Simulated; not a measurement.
# ZrGa2Se2: a trial structure relaxed, part 2 of 2

The task: take a trial cell of ZrGa2Se2 to zero force and stress.

DFT PBE, scalar-relativistic, plane waves, PAW.

## 4. Spin check on a coarse mesh

File input.yaml:

```yaml
crystal:
  lattice:
    - [-2.6100938954, 2.6100938954, 3.9016290093]
    - [2.6100938954, -2.6100938954, 3.9016290093]
    - [2.6100938954, 2.6100938954, -3.9016290093]
  atoms:
    - { symbol: Zr, position: [0.0, 0.0, 0.0], spin: 1.0 }
    - { symbol: Ga, position: [0.3473083104, 0.3473083104, 0.0] }
    - { symbol: Ga, position: [0.6526916896, 0.6526916896, 0.0] }
    - { symbol: Se, position: [0.75, 0.25, 0.5] }
    - { symbol: Se, position: [0.25, 0.75, 0.5] }
basis:
  ecutwfc: 420
kpoints:
  mp_grid: { grid: [6, 6, 6] }
hamiltonian:
  xc: pbe
scf:
  occupations: { method: gaussian, width: 0.1 }
  lower_state_search: "off"
output:
  forces: true
  stress: true
  eigenvalues: true
  populations: true
magnetization:
  spin_polarized: true
```

Launch:

```
> dft run input.yaml --threads 1 --pin off --max-ram 2560MiB --backend cpu --events-out ev --progress --plain --runs-dir out
```

The log of the run, cut to the lines that bear on the results:

```text
[...]
SCF converged after 18 iterations
Magnetization: 0.8282 μB (35.4141 up, 34.5859 down)
Absolute magnetization: 0.8844 μB (∫|ρ↑−ρ↓|, with the PAW one-centre terms)
Spin contamination: 0.0309 ħ² per cell (⟨S²⟩ above its minimum at these occupations)
Per-site moments (μB) at R_I (Å): [(0.41957749254059595, 1.1179312476977774), (0.003866172845868768, 0.9829814372769454), (0.0038661728458686206, 0.9829814372769454), (-0.00407818525906785, 1.1212991240514623), (-0.004078185259067842, 1.1212991240514623)]
Free energy (F): -22689.083378 eV
[...]
E sigma→0 (E₀):  -22689.075214 eV
Entropy (-TS):   -0.016329 eV (-3.266 meV/atom)
Fermi energy:    11.234709 eV
[...]
--- Forces (eV/Å), atoms counted from 1 ---
  atom   1  Zr     0.00000000     0.00000000    -0.00000000
  atom   2  Ga    -0.00000000    -0.00000000    -0.02949507
  atom   3  Ga     0.00000000     0.00000000     0.02949507
  atom   4  Se     0.00000000    -0.00000000     0.00000000
  atom   5  Se     0.00000000    -0.00000000     0.00000000
[...]
--- Stress (GPa, compression-positive) ---
        0.542111       0.000000       0.000000
        0.000000       0.542111       0.000000
        0.000000      -0.000000       0.307016
  P = ⅓ Tr σ = 0.4637 GPa (4.637 kbar)
--- Band table (eV; the first three rows and the last of 60) ---
[...]
--- Löwdin populations: 5 sites ---
  site symbol       q [e]    m [muB]
     0     Zr     11.3026     0.7688
     1     Ga     13.1870     0.0221
     2     Ga     13.1870     0.0221
     3     Se     16.0702    -0.0053
     4     Se     16.0702    -0.0053
  spilling = 0.002614 (of n_electrons = 70.000000)
```

Wall time 26 s (1 thread of Intel Xeon Platinum 8375C at 2.90GHz (Ice Lake), shared host); peak memory 0.56 GiB.

By site:

```
atom  moment in the atom's sphere (μB)  Löwdin electrons
 Zr1                              0.42             11.30
 Ga2                              0.00             13.19
 Ga3                              0.00             13.19
 Se4                              0.00             16.07
 Se5                              0.00             16.07
```

The Löwdin counts miss 0.18 of the 70 electrons, which the atomic orbitals do not span, so they are no charges.

The same cell is solved with trial moments on Zr. The largest site moment that stays is 0.42 μB and the cell's total 0.83 μB. The workflow keeps spin only above 0.25 μB on a site, so spin is kept from here on.

## 5. Relaxation on the finer mesh

The end of the coarse run is made exact in the group found at a tolerance of 0.06 Å and reduced to its primitive cell.

Edit input.yaml of step 4 so:

```diff
@@ -6,3 +6,3 @@
   atoms:
-    - { symbol: Zr, position: [0.0, 0.0, 0.0], spin: 1.0 }
+    - { symbol: Zr, position: [0.0, 0.0, 0.0], spin: 0.46 }
     - { symbol: Ga, position: [0.3473083104, 0.3473083104, 0.0] }
@@ -14,3 +14,3 @@
 kpoints:
-  mp_grid: { grid: [6, 6, 6] }
+  mp_grid: { grid: [10, 10, 10] }
 hamiltonian:
@@ -19,3 +19,2 @@
   occupations: { method: gaussian, width: 0.1 }
-  lower_state_search: "off"
 output:
@@ -27 +26,6 @@
   spin_polarized: true
+relax:
+  adjacent_minimum: "off"
+  f_tol: 0.01
+  max_steps: 80
+  cell: { stress_tol: 0.05 }
```

Launch:

```
> dft run input.yaml --threads 1 --pin off --max-ram 2560MiB --backend cpu --events-out ev --progress --plain --runs-dir out
```

The log of the run, cut to the lines that bear on the results:

```text
Warning: RAYON_NUM_THREADS=1 ignored (pool sized by the plan → 1); use --threads N
[...]
[... 5 set-up lines as earlier in the session ...]
[...]
Crystal: 5 atoms, lattice volume = 106.321 Å³
Basis set: ecut = 420 eV, 2061 PW (Γ), exchange–correlation on 72×72×72 points (8 copies of the dense FFT grid, shifted against one another)
Bands: 43, of which v1, the nominal top of the filled ones, is band 35 counted from 1 (34 counted from 0)
[... 2 set-up lines as earlier in the session ...]
[...]
  cell:  # Å, volume = 107.1517 Å³
    - [-2.6190997223440178, 2.6190997223440178, 3.9051243663403783]
    - [2.6190997223440178, -2.6190997223440178, 3.9051243663403783]
    - [2.6190997223440178, 2.6190997223440178, -3.9051243663403783]
  atoms:
    - { symbol: Zr, position: [2.6875170877860198e-36, 3.609864147685605e-36, 7.839950009146472e-36] }
    - { symbol: Ga, position: [0.3469358732703505, 0.3469358732703505, 1.9369288257891284e-35] }
    - { symbol: Ga, position: [0.6530641267296496, 0.6530641267296496, 3.458801474623432e-37] }
    - { symbol: Se, position: [0.75, 0.2500000000000001, 0.49999999999999994] }
    - { symbol: Se, position: [0.2500000000000001, 0.75, 0.49999999999999994] }
--- Löwdin populations: 5 sites ---
  site symbol       q [e]    m [muB]
     0     Zr     11.2907     0.7270
     1     Ga     13.1900     0.0062
     2     Ga     13.1900     0.0062
     3     Se     16.0743    -0.0121
     4     Se     16.0743    -0.0121
  spilling = 0.002580 (of n_electrons = 70.000000)
```

It took 3.7 min on 1 thread of Intel Xeon Platinum 8375C at 2.90GHz (Ice Lake), shared host; peak memory 0.97 GiB.

Step by step:

```csv
step,E - E(step 1) (eV/cell),largest force component (eV/Å),pressure (GPa),volume (Å³)
1,0.0000,0.0294,0.45,106.32
2,-0.0010,0.0349,-0.12,107.38
3,-0.0012,0.0004,0.00,107.15
4,-0.0014,0.0004,0.00,107.15
```

Step 1 is the start. Step 4 repeats the geometry before it on a plane-wave basis chosen anew for that cell, so its energy need not be comparable with the rows above.

Lengths and angles in the start's conventional setting:

|  | before | after | change |
| --- | --- | --- | --- |
| a (Å) | 5.220 | 5.238 | +0.3 % |
| b (Å) | 5.220 | 5.238 | +0.3 % |
| c (Å) | 7.803 | 7.810 | +0.1 % |
| volume (Å³/atom) | 21.26 | 21.43 | +0.8 % |
| shortest distance (Å) | 2.383 | 2.391 | +0.3 % |
| space group (0.01 Å) | I4/mmm | I4/mmm | same |

Forces and stress were held to the start's 16 operations: a distortion of lower symmetry was not tested.

By site:

```
atom  moment in the atom's sphere (μB)  Löwdin electrons
 Zr1                              0.39             11.29
 Ga2                              0.00             13.19
 Ga3                              0.00             13.19
 Se4                             -0.01             16.07
 Se5                             -0.01             16.07
```

The Löwdin counts miss 0.18 of the 70 electrons, which the atomic orbitals do not span, so they are no charges.

## 6. Changing settings: basis.precision f64, xc rpbe, occupations.method methfessel_paxton, occupations.width 0.2, eigensolver.kind davidson

File input.yaml:

```yaml
crystal:
  lattice:
    - [-2.6190997223, 2.6190997223, 3.9051243663]
    - [2.6190997223, -2.6190997223, 3.9051243663]
    - [2.6190997223, 2.6190997223, -3.9051243663]
  atoms:
    - { symbol: Zr, position: [0.0, 0.0, 0.0], spin: 0.46 }
    - { symbol: Ga, position: [0.3469358733, 0.3469358733, 0.0] }
    - { symbol: Ga, position: [0.6530641267, 0.6530641267, 0.0] }
    - { symbol: Se, position: [0.75, 0.25, 0.5] }
    - { symbol: Se, position: [0.25, 0.75, 0.5] }
basis:
  ecutwfc: 420
  precision: f64
kpoints:
  mp_grid: { grid: [10, 10, 10] }
hamiltonian:
  xc: rpbe
scf:
  occupations: { method: methfessel_paxton, width: 0.2 }
  eigensolver: { kind: davidson }
output:
  forces: true
  eigenvalues: true
  stress: true
magnetization:
  spin_polarized: true
```

Launch:

```
> dft run input.yaml --threads 1 --pin off --max-ram 2560MiB --backend cpu --events-out ev --progress --plain --runs-dir out
```

The log of the run, cut to the lines that bear on the results:

```text
Warning: RAYON_NUM_THREADS=1 ignored (pool sized by the plan → 1); use --threads N
[...]
[... 4 set-up lines as earlier in the session ...]
Functional definition: RPBE
[...]
Crystal: 5 atoms, lattice volume = 107.152 Å³
Basis set: ecut = 420 eV, 2093 PW (Γ), exchange–correlation on 72×72×72 points (8 copies of the dense FFT grid, shifted against one another)
Bands: 43, of which v1, the nominal top of the filled ones, is band 35 counted from 1 (34 counted from 0)
[... 2 set-up lines as earlier in the session ...]
[...]
Spin contamination: 0.0464 ħ² per cell (⟨S²⟩ above its minimum at these occupations)
Per-site moments (μB) at R_I (Å): [(0.4531385242955556, 1.1177328792031047), (-0.0017491839009511007, 0.9862618437912909), (-0.0017491839009513709, 0.9862618437912909), (-0.01607852455982046, 1.12461099816878), (-0.016078524559820718, 1.12461099816878)]
Free energy (F): -22719.035294 eV
[...]
E sigma→0 (E₀):  -22719.035882 eV
Entropy (-TS):   0.002353 eV (0.471 meV/atom)
Fermi energy:    11.248060 eV
[...]
--- Forces (eV/Å), atoms counted from 1 ---
  atom   1  Zr     0.00000000     0.00000000    -0.00000000
  atom   2  Ga    -0.00000000     0.00000000    -0.00615362
  atom   3  Ga     0.00000000    -0.00000000     0.00615362
  atom   4  Se     0.00000000     0.00000000     0.00000000
  atom   5  Se     0.00000000    -0.00000000     0.00000000
[...]
--- Stress (GPa, compression-positive) ---
        1.945009       0.000000       0.000000
        0.000000       1.945009       0.000000
        0.000000       0.000000       2.363192
  P = ⅓ Tr σ = 2.0844 GPa (20.844 kbar)
--- Band table (eV; the first three rows and the last of 204) ---
[...]
```

Wall time 96 s (1 thread of Intel Xeon Platinum 8375C at 2.90GHz (Ice Lake), shared host); peak memory 0.8 GiB.

```
    run     ending   energy change  pressure (GPa)  gap (eV)  abs. moment (μB)  force (eV/Å)  cycles     time
 step 5  converged               -             0.0      0.00              0.83          0.00       -  3.7 min
variant  converged  not comparable             2.1      0.00              0.97          0.01      15     96 s
```

Total energies don't compare across a change of functional; the pressure goes from 0.0 to 2.1 GPa and the absolute moment goes from 0.83 to 0.97 μB. The smearing changed too.

## 7. What came out

The summary covers parts 1 to 2. Changes of volume or cell count from the first structure of part 1.

| quantity | value |
| --- | --- |
| symmetry at the end (tolerance 0.05 Å) | space group I4/mmm (No. 139) |
| conventional cell | a = 5.238 Å, b = 5.238 Å, c = 7.810 Å, α = 90.00°, β = 90.00°, γ = 90.00° |
| volume | 21.43 Å³/atom |
| energy over the elements | -0.21 eV/atom |
| gap on the mesh | none (metal) |
| total moment | 0.74 μB/cell |

The space group I4/mmm (No. 139) is kept, and the volume per atom grows by 2.5 % from the first guess. A negative formation energy is needed for stability but isn't enough; other structures and compounds were not set against it here. No finished test with a distortion of lower symmetry is shown, so the end may be a saddle point. Other magnetic orders were not searched.
